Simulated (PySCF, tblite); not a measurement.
# C₄H₅ClGe− (doublet): geometry, infrared bands and EPR parameters

Aim: predict the infrared bands and EPR parameters of C₄H₅ClGe− (doublet) (`[Cl][Ge@H]1[CH]=C[CH][CH-]1`).

Programs: tblite 0.8.0 and PySCF 2.14.0, with density-fitted response routines of our own. Each step states its level of theory. These are calculated values for one molecule in the gas phase, unless marked as measured. Atoms are numbered from 0 throughout.

## 1. The starting structure

11 atoms, charge -1, multiplicity 2; geometry from: force field or distance geometry start.

Bonds of the start (Å): Cl0–Ge1 2.13, Ge1–C2 1.95, C2–C3 1.31, C3–C4 1.46, C4–C5 1.47, C5–Ge1 1.99, Ge1–H6 1.51, C2–H7 1.09, C3–H8 1.11, C4–H9 1.09, C5–H10 1.09.

## 2. Optimising the geometry with GFN2-xTB

What the job is given:

```
{"job": {"kind": "relax", "xc": "GFN2-xTB", "basis": "xTB"}, "charge": -1, "multiplicity": 2}
Cl    -1.450600     2.454900     1.297900
Ge    -1.131400     0.463000     0.601700
C     -0.245700     0.469100    -1.136300
C      0.773500    -0.350900    -1.078700
C      0.993500    -1.032100     0.190900
C      0.489800    -0.364400     1.393800
H     -2.344400    -0.443300     0.650600
H     -0.552200     1.057700    -2.000200
H      1.426800    -0.508500    -1.967800
H      0.920000    -2.119300     0.143600
H      1.126000     0.376500     1.878400
```

Started as:

```console
$ OMP_NUM_THREADS=1 python probes_run.py task.json out
```

One launch serves the whole session: the jobs run in the order shown.

Log:

```text
step      E/eV     max force
  0    -480.41973    2.935
  1    -480.59370    1.742
  2    -480.73612    1.210
  3    -480.91590    1.389
  4    -481.05558    1.730
  5    -481.23493    1.502
  6    -481.36218    0.990
  7    -481.53978    1.584
  8    -481.71175    1.629
  9    -481.86260    1.762
 10    -482.00865    1.665
 11    -482.17350    1.158
 12    -482.27502    1.145
 13    -482.36344    1.132
 14    -482.46161    1.943
 15    -482.56098    0.616
 16    -482.60801    0.569
 17    -482.63378    0.531
 18    -482.68231    0.653
 19    -482.72454    0.706
 20    -482.75974    0.614
 21    -482.79646    0.484
 22    -482.83453    0.602
 23    -482.87518    0.702
 24    -482.90216    0.484
 25    -482.91548    0.212
 26    -482.92044    0.185
 27    -482.92466    0.228
 28    -482.92798    0.171
 29    -482.93097    0.100
 30    -482.93227    0.111
 31    -482.93372    0.092
 32    -482.93452    0.075
 33    -482.93523    0.066
 34    -482.93569    0.058
 35    -482.93604    0.047
 36    -482.93639    0.057
 37    -482.93696    0.065
 38    -482.93790    0.088
 39    -482.93916    0.101
 40    -482.94023    0.085
 41    -482.94090    0.064
 42    -482.94136    0.060
 43    -482.94179    0.056
 44    -482.94224    0.071
 45    -482.94271    0.072
 46    -482.94328    0.062
 47    -482.94405    0.091
 48    -482.94488    0.092
 49    -482.94546    0.059
 50    -482.94573    0.034
 51    -482.94587    0.035
 52    -482.94603    0.040
 53    -482.94624    0.045
 54    -482.94640    0.035
 55    -482.94648    0.021
 56    -482.94651    0.019
 57    -482.94654    0.015
 58    -482.94657    0.015
 59    -482.94659    0.010
```

Step by step: (not every step is listed)

```
step  energy from step 0 (eV)  largest force (eV/Å)
   0                   0.0000                2.9349
   1                  -0.1740                1.7421
   2                  -0.3164                1.2099
   3                  -0.4962                1.3889
   4                  -0.6359                1.7303
   5                  -0.8152                1.5023
   6                  -0.9425                0.9902
   7                  -1.1200                1.5843
   8                  -1.2920                1.6295
  12                  -1.8553                1.1453
  16                  -2.1883                0.5693
  20                  -2.3400                0.6140
  24                  -2.4824                0.4843
  28                  -2.5082                0.1708
  32                  -2.5148                0.0747
  36                  -2.5167                0.0571
  40                  -2.5205                0.0852
  44                  -2.5225                0.0706
  48                  -2.5251                0.0916
  52                  -2.5263                0.0401
  54                  -2.5267                0.0348
  55                  -2.5267                0.0207
  56                  -2.5268                0.0189
  57                  -2.5268                0.0150
  58                  -2.5268                0.0149
  59                  -2.5269                0.0099
```

Close pairs (by a distance rule), those that changed most:

| bond | before (Å) | after (Å) | change (Å) |
| --- | --- | --- | --- |
| Cl0–Ge1 | 2.134 | 2.541 | +0.407 |
| C4–C5 | 1.465 | 1.358 | -0.107 |
| C2–C3 | 1.309 | 1.358 | +0.048 |
| Ge1–H6 | 1.515 | 1.559 | +0.044 |
| C3–C4 | 1.458 | 1.427 | -0.031 |
| C3–H8 | 1.115 | 1.088 | -0.026 |
| Ge1–C5 | 1.985 | 1.963 | -0.022 |
| C5–H10 | 1.090 | 1.083 | -0.008 |

The end geometry stands in the next job.

## 3. Harmonic vibrations with GFN2-xTB

What the job is given:

```
{"job": {"kind": "ir", "xc": "GFN2-xTB", "basis": "xTB"}, "charge": -1, "multiplicity": 2}
Cl    -1.760236     3.054896     1.220038
Ge    -0.958749     0.716341     0.632204
C     -0.433184     0.300816    -1.197230
C      0.710592    -0.428899    -1.150921
C      1.153912    -0.888900     0.125035
C      0.381158    -0.599892     1.203633
H     -2.370164     0.113542     0.905194
H     -0.785732     0.730785    -2.125428
H      1.289904    -0.677283    -2.037825
H      2.069176    -1.473586     0.193358
H      0.708747    -0.845150     2.205979
```

Log:

```text
mode    cm-1     km/mol
  1     -13.4      5.36
  2      58.0     15.14
  3     151.6     85.40
  4     312.4     22.28
  5     360.0     46.47
  6     386.2     23.06
  7     515.7     18.94
  8     558.4     45.04
  9     608.9     37.36
 10     615.0     17.58
 11     714.0     55.56
 12     725.4     83.33
 13     765.9     19.87
 14     835.1      0.77
 15     850.6      0.95
 16    1018.1      0.99
 17    1109.0      3.32
 18    1120.0      0.30
 19    1242.5      6.33
 20    1328.1     67.87
 21    1435.9    230.28
 22    1521.5     42.65
 23    1594.1    792.18
 24    2938.7     55.69
 25    2955.6    326.28
 26    3003.3    217.43
 27    3014.2    140.03
```

The strongest bands and the atoms that carry them (share of the mass-weighted mode):

```
cm⁻¹  km/mol                               atoms
 152    85.4                  Cl0 68 %, Ge1 17 %
 725    83.3          H10 38 %, H7 13 %, H6 12 %
1328    67.9  H8 17 %, C2 15 %, C3 14 %, C5 13 %
1436   230.3  C4 37 %, C3 32 %, C5 14 %, C2 12 %
1594   792.2                             H6 98 %
2956   326.3                    H8 55 %, H9 33 %
3003   217.4                            H10 88 %
3014   140.0                             H7 89 %
```

## 4. g tensor and hyperfine couplings: B3LYP/def2-TZVP-core+pcH-1

The job, as its differences from that of step 3:

```diff
@@ -1,2 +1,2 @@
-{"job": {"kind": "ir", "xc": "GFN2-xTB", "basis": "xTB"}, "charge": -1, "multiplicity": 2}
+{"job": {"kind": "epr", "basis": "pcH-1"}, "charge": -1, "multiplicity": 2}
 Cl    -1.760236     3.054896     1.220038
```

With the program's defaults for keys left out, this is: UKS B3LYP, def2-TZVP-core on Ge, pcH-1 on C Cl H, non-relativistic, mean-field spin-orbit, GIAO.

Log:

```text
UKS, coarse grid
  cycle   1  E = -2692.55439537  |g| = 1.39e+00
  cycle   2  E = -2692.37483653  |g| = 1.11e+00
  cycle   3  E = -2692.64662345  |g| = 4.56e-01
  cycle   4  E = -2692.72124400  |g| = 1.25e-01
  cycle   5  E = -2692.73065423  |g| = 2.96e-02
  cycle   6  E = -2692.73095751  |g| = 1.62e-02
  cycle   7  E = -2692.73108928  |g| = 3.70e-03
  cycle   8  E = -2692.73109663  |g| = 1.71e-03
  cycle   9  E = -2692.73109831  |g| = 8.60e-04
UKS, final grid
  cycle   1  E = -2692.73106435  |g| = 1.36e-03
  cycle   2  E = -2692.73106077  |g| = 2.86e-03
  cycle   3  E = -2692.73106549  |g| = 1.68e-04
  cycle   4  E = -2692.73106550  |g| = 7.01e-05
  cycle   5  E = -2692.73106551  |g| = 5.29e-05
  cycle   6  E = -2692.73106551  |g| = 1.72e-05
E = -2692.73106551 Eh   <S^2> = 0.7539 (exact 0.7500)
g shifts (ppm)      1          2          3
  rmc          -206       -206       -206
  gc             15         16         13
  oz_so       -2091       1702       4750
  total       -2280       1513       4559
hyperfine (MHz)  atom isotope    a_iso     a_fc   dipolar eigenvalues
    0  35Cl      93.08      91.90    -34.14    -33.87     68.01
    1  73Ge    -246.40    -247.94    -26.12     11.85     14.28
    2   13C      37.31      37.65    -12.41     -8.53     20.94
    3   13C      10.28      10.24     -8.25     -8.00     16.25
    4   13C      14.41      14.36    -10.78    -10.47     21.25
    5   13C      85.65      85.94    -17.51     -9.86     27.36
    6    1H     -19.81     -19.88     -4.41     -0.08      4.48
    7    1H      -5.40      -5.33     -4.82     -1.73      6.54
    8    1H      -1.46      -1.47     -5.02     -1.44      6.46
    9    1H       0.11       0.10     -6.19     -1.22      7.41
   10    1H      -3.63      -3.57     -5.19     -2.42      7.60
```

Run time: 2.9 min. Hardware: 1 thread of Arm Neoverse V1, shared host; peak memory 1.2 GiB.

Principal g values 2.00004, 2.00383, 2.00688; g(iso) = 2.00358, against 2.00232 for a free electron.

Mean a(iso) over the nuclei that a row names, and the largest dipolar term of the row (other rows stand at the frozen geometry):

```
 nuclei  isotope  a(iso) (MHz)  a(iso) (G, at g = 2.0023)  largest dipolar term (MHz)
    Ge1     73Ge        -246.4                      -87.9                       -26.1
    Cl0     35Cl          93.1                       33.2                        68.0
 C2, C5      13C          61.5                       21.9                        27.4
     H6       1H         -19.8                       -7.1                         4.5
 C3, C4      13C          12.3                        4.4                        21.3
H7, H10       1H          -4.5                       -1.6                         7.6
 H8, H9       1H          -0.7                       -0.2                         7.4
```

Mulliken spin populations:

```csv
atom,value (e)
Cl0,0.16
Ge1,0.39
C2,0.13
C3,0.08
C4,0.11
C5,0.15
H6,-0.01
H7,0.00
H8,0.00
H9,0.00
H10,0.00
```

In first order the couplings over 0.8 MHz of 35Cl, 1H give 24 distinct lines over 109.9 G, if the averaged nuclei exchange fast; the same motion can average rows kept apart here too.

The fields below are evaluated on a grid from the run's orbitals.

ELF in a plane through or near 9 of the atoms.

Ten even steps from ' ' (0.00) to '@' (1.00):
```
                                                        
                                                        
                            ....                        
                        ..##@@@@**                      
                        ::@@@@@@%%..                    
                        ::%%@@@@**                      
          ..      ..::--==******--..--##%%++            
      ..::--..  ..----++####**++**==@@@@@@%%::          
    ..--++**==::::::::--::%%**%%--::@@@@@@@@--          
    ..==**##**--::..**++::::..++--==****++::            
    ..==**####--::..====::--..++%%%%--                  
    ..--++**++::..::--**%%**##--@@==##++..              
      ..::----..    ::++**..**##++@@@@@@@@--            
          ....        ==%%%%++--==@@@@@@@@==            
                    ..%%@@@@%%..  ++@@@@**..            
                    ::%%@@@@%%..    ::--..              
                      ==%%@@==                          
                                                        
                                                        
                                                        
```
The map spans 12.3 Å across and 10.1 Å up, centred on the molecule. Atoms in the plane (x, y in Å): Ge1 (-1.3, 0.2), C2 (-0.1, -1.3), C3 (1.1, -0.8), C4 (1.3, 0.6), C5 (0.3, 1.4), H7 (-0.4, -2.3), H8 (2.0, -1.5), H9 (2.3, 0.9), H10 (0.3, 2.4).

log10 of the density (e/Å³) in the same plane.

Ten even steps from '0' (-4.0) to '9' (2.0):
```
0000000000000000000000000000
0000000000000011000000000000
0000000000001222110000000000
0000000000122344321000000000
0000000111234565432110000000
0000112222334576543321100000
0012233334445676554443200000
0023344445556687666553210000
0123455556776667876654210000
0234555556997556776543210000
0234455556786656765433200000
0123455445566667976542100000
0022334334456776667543100000
0011233333456665566543100000
0000011112356654444432100000
0000000012345543333321000000
0000000001233332211100000000
0000000000112211000000000000
0000000000000000000000000000
0000000000000000000000000000
```
The map spans 12.3 Å across and 10.1 Å up, centred on the molecule. Atoms in the plane (x, y in Å): Ge1 (-1.3, 0.2), C2 (-0.1, -1.3), C3 (1.1, -0.8), C4 (1.3, 0.6), C5 (0.3, 1.4), H7 (-0.4, -2.3), H8 (2.0, -1.5), H9 (2.3, 0.9), H10 (0.3, 2.4).

On the surface of density 0.002 e/bohr³ the electrostatic potential runs from -5.12 V near Cl0 to -2.60 V near H8.

The spin density lies nearest to Ge1 29 %; Cl0 19 %; C2, C5 about 13 % each; C4 9 %.

## 5. Results

| quantity | value |
| --- | --- |
| strongest single infrared mode (GFN2-xTB) | 1594 cm⁻¹, 792 km/mol |
| zero-point energy (GFN2-xTB) | 42.5 kcal/mol |
| g(iso) (B3LYP) | 2.00358 |
| ⟨S²⟩ | 0.754 (exact 0.75) |
| largest a(iso) (averaged by class) | 73Ge on Ge1, -246.4 MHz |

In words: Over 59 steps the energy fell by 2.527 eV; of the close pairs, Cl0–Ge1 changed most, 2.134 to 2.541 Å. The frame itself reshapes: Cl0···Ge1 goes from 2.13 to 2.54 Å. The lowest mode is slightly imaginary (13i cm⁻¹), a soft motion within the noise of the Hessian, so the minimum is not strictly shown. The strongest single mode, at 1594 cm⁻¹, moves mainly H6. Unscaled tight-binding wavenumbers are off by several per cent, some by more. Its intensities can rank the bands wrongly. Ge1 carries the largest spin population, 0.39 e. The isotropic g lies 1.3 ppt above the free-electron value. The hyperfine terms hold no scalar relativity, which the heavier nuclei need. The records flag this anion as possibly unbound in the gas phase, so the basis may hold the extra electron. The conformer search found further structures of the same energy, which may be mirror or relabelled copies of this one.
